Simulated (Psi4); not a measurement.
**CCSD/def2-TZVPP (core potential) run of CsF (SMILES [F][Cs])**

What is the vertical singlet–triplet gap of CsF at CCSD/def2-TZVPP (core potential)? 

Program for the calculation: Psi4 1.11.

## Step 1: Starting point

CsF: 2 atoms, total charge 0, spin state singlet. SMILES: `[F][Cs]`. The bond length is the measured one.

Bond lengths: F1–Cs2 2.345 Å.

## Step 2: A single-point energy at CCSD/def2-TZVPP (core potential)

Contents of csf.xyz:

```xyz
2
CsF
F      0.000000     0.000000     0.000000
Cs     0.000000     0.000000     2.345351
```

Contents of calc.py:

```python
import psi4

psi4.set_memory(1600000000)
psi4.set_num_threads(1)
psi4.core.set_output_file('output.dat', False)

with open('csf.xyz') as f:
    atoms = ''.join(f.readlines()[2:])
geom = psi4.geometry('0 1\n' + atoms + 'symmetry c1\nno_reorient\nno_com')

psi4.set_options({
    'reference': 'rhf',
    'puream': True,
    'e_convergence': 1e-09,
    'd_convergence': 1e-08,
    'scf_type': 'pk',
    'num_frozen_docc': 1,
})

energy_value = psi4.energy('ccsd/def2-TZVPP')
print('E =', round(energy_value, 9))
```

Started as:

```console
$ python calc.py
```

output.dat:

```text
[...]
    !!!  WARNING: ECP capability is in beta. Please check occupations closely.  !!!
[...]
  Running in c1 symmetry.
[...]
  Nuclear repulsion =   18.275880268782796
[...]
  Multiplicity = 1
[...]
  Nalpha       = 9
  Nbeta        = 9
[...]
    Number of basis functions: 67
[...]
   @RHF iter   1:  -119.26655093977912   -9.39610e-01   7.98653e-03 DIIS/ADIIS
[...]
   @RHF iter  10:  -119.38101863619858   -1.27898e-12   3.05902e-09 DIIS
[...]
    Orbital Energies [Eh]
    ---------------------
    Doubly Occupied:
       1A    -26.058009     2A     -1.338281     3A     -1.260757
       4A     -0.644371     5A     -0.642788     6A     -0.642788
       7A     -0.423518     8A     -0.423518     9A     -0.404187
[...]
  @RHF Final Energy:  -119.38101863619858
   => Energetics <=
    Nuclear Repulsion Energy =             18.2758802687827959
    One-Electron Energy =                -211.6373639424172097
    Two-Electron Energy =                  73.9804650374358346
    Total Energy =                       -119.3810186361985757
[...]
 Multipole Moments:
 ------------------------------------------------------------------------------------
     Multipole            Electronic (a.u.)      Nuclear  (a.u.)        Total (a.u.)
 ------------------------------------------------------------------------------------
 L = 1.  Multiply by 2.5417464519 to convert [e a0] to [Debye]
 Dipole X            :         -0.0000000            0.0000000           -0.0000000
 Dipole Y            :          0.0000000            0.0000000            0.0000000
 Dipole Z            :        -36.6444910           39.8886395            3.2441485
 Magnitude           :                                                    3.2441485
[...]
      * MP2 total energy                      = -119.793479874440479
[...]
      * CCSD total energy                     = -119.802689252007937
```

On the terminal:

```text
E = -119.802689252
```

Wall time 9 s (1 thread of Intel Xeon Platinum 8488C (Sapphire Rapids), shared host); peak memory 0.38 GiB.

## Step 3: The triplet

Contents of csf.py:

```python
import psi4

psi4.set_memory('1600 MB')
psi4.set_num_threads(1)
psi4.set_output_file('run.log', False)

m = psi4.geometry("""
0 3
F      0.00000000     0.00000000     0.00000000
Cs     0.00000000     0.00000000     4.43207106
units bohr
symmetry c1
""")

options = {'basis': 'def2-TZVPP', 'reference': 'uhf', 'puream': True, 'e_convergence': 1e-09, 'd_convergence': 1e-08, 'scf_type': 'pk', 'num_frozen_docc': 1, 'maxiter': 200}
psi4.set_options(options)

e, wfn = psi4.energy('ccsd', return_wfn=True)
print(f'ccsd energy: {e:.10f} Eh')
```

Started as:

```console
$ python csf.py
```

run.log:

```text
[...]
    !!!  WARNING: ECP capability is in beta. Please check occupations closely.  !!!
[...]
  Running in c1 symmetry.
[...]
  Nuclear repulsion =   18.275880260818742
[...]
  Multiplicity = 3
[...]
  Nalpha       = 10
  Nbeta        = 8
[...]
    Number of basis functions: 67
[...]
   @UHF iter   1:  -119.10372696505542   -7.76777e-01   4.43905e-03 DIIS/ADIIS
[...]
   @UHF iter  14:  -119.23155878015561   -3.34524e-11   8.79413e-09 DIIS
[...]
   @S^2 Observed:                2.006226506E+00
[...]
    Orbital Energies [Eh]
    ---------------------
    Alpha Occupied:
       1A    -26.471576     2A     -1.749894     3A     -1.328070
       4A     -0.940336     5A     -0.804250     6A     -0.804250
       7A     -0.682167     8A     -0.682167     9A     -0.660738
      10A     -0.123999
    Alpha Virtual:
      11A      0.014929    12A      0.014929    13A      0.021257
      14A      0.042695    15A      0.042992    16A      0.042992
      17A      0.044357    18A      0.044357    19A      0.055199
      20A      0.128787    21A      0.128787    22A      0.138422
      23A      0.138422    24A      0.163036    25A      0.367766
[...]
  @UHF Final Energy:  -119.23155878015561
   => Energetics <=
    Nuclear Repulsion Energy =             18.2758802608187416
    One-Electron Energy =                -207.9180978347744144
    Two-Electron Energy =                  70.4106587938000530
    Total Energy =                       -119.2315587801556092
  UHF NO Occupations:
  HONO-2 :    8  A 1.9987273
  HONO-1 :    9  A 1.0000000
[...]
 Multipole Moments:
 ------------------------------------------------------------------------------------
     Multipole            Electronic (a.u.)      Nuclear  (a.u.)        Total (a.u.)
 ------------------------------------------------------------------------------------
 L = 1.  Multiply by 2.5417464519 to convert [e a0] to [Debye]
 Dipole X            :          0.0000000            0.0000000            0.0000000
 Dipole Y            :          0.0000000            0.0000000            0.0000000
 Dipole Z            :         29.1186937          -29.9110066           -0.7923129
 Magnitude           :                                                    0.7923129
[...]
      * MP2 total energy                      = -119.578705254569783
[...]
      * CCSD total energy                     = -119.604308778991509
```

The script printed:

```text
ccsd energy: -119.6043087790 Eh
```

Run time: 20 s. Hardware: 1 thread of Intel Xeon Platinum 8488C (Sapphire Rapids), shared host; peak memory 0.4 GiB.

## Step 4: Outcome

At CCSD/def2-TZVPP (core potential), 1 core orbital frozen:

| quantity | value |
| --- | --- |
| singlet: total energy | -119.80269 Eh |
| singlet: HOMO energy (Hartree–Fock orbitals) | -11.00 eV |
| singlet: LUMO energy (Hartree–Fock orbitals) | 0.04 eV |
| singlet: HOMO–LUMO gap (Hartree–Fock orbitals) | 11.04 eV |
| singlet: correlation energy (1 core orbital frozen) | -421.7 mEh |
| singlet: T1 diagnostic | 0.012 |
| triplet: total energy | -119.60431 Eh |
| triplet: HOMO energy (Hartree–Fock orbitals) (highest over α and β) | -3.37 eV |
| triplet: LUMO energy (Hartree–Fock orbitals) (lowest over α and β) | -0.76 eV |
| triplet: correlation energy (1 core orbital frozen) | -372.7 mEh |
| triplet: ⟨S²⟩ of the reference determinant | 2.006 |
| triplet: T1 diagnostic | 0.031 |
| vertical energy of the triplet above the singlet | 5.398 eV |

**Reading.** At this shape the triplet lies 5.40 eV (124 kcal/mol) above the singlet.
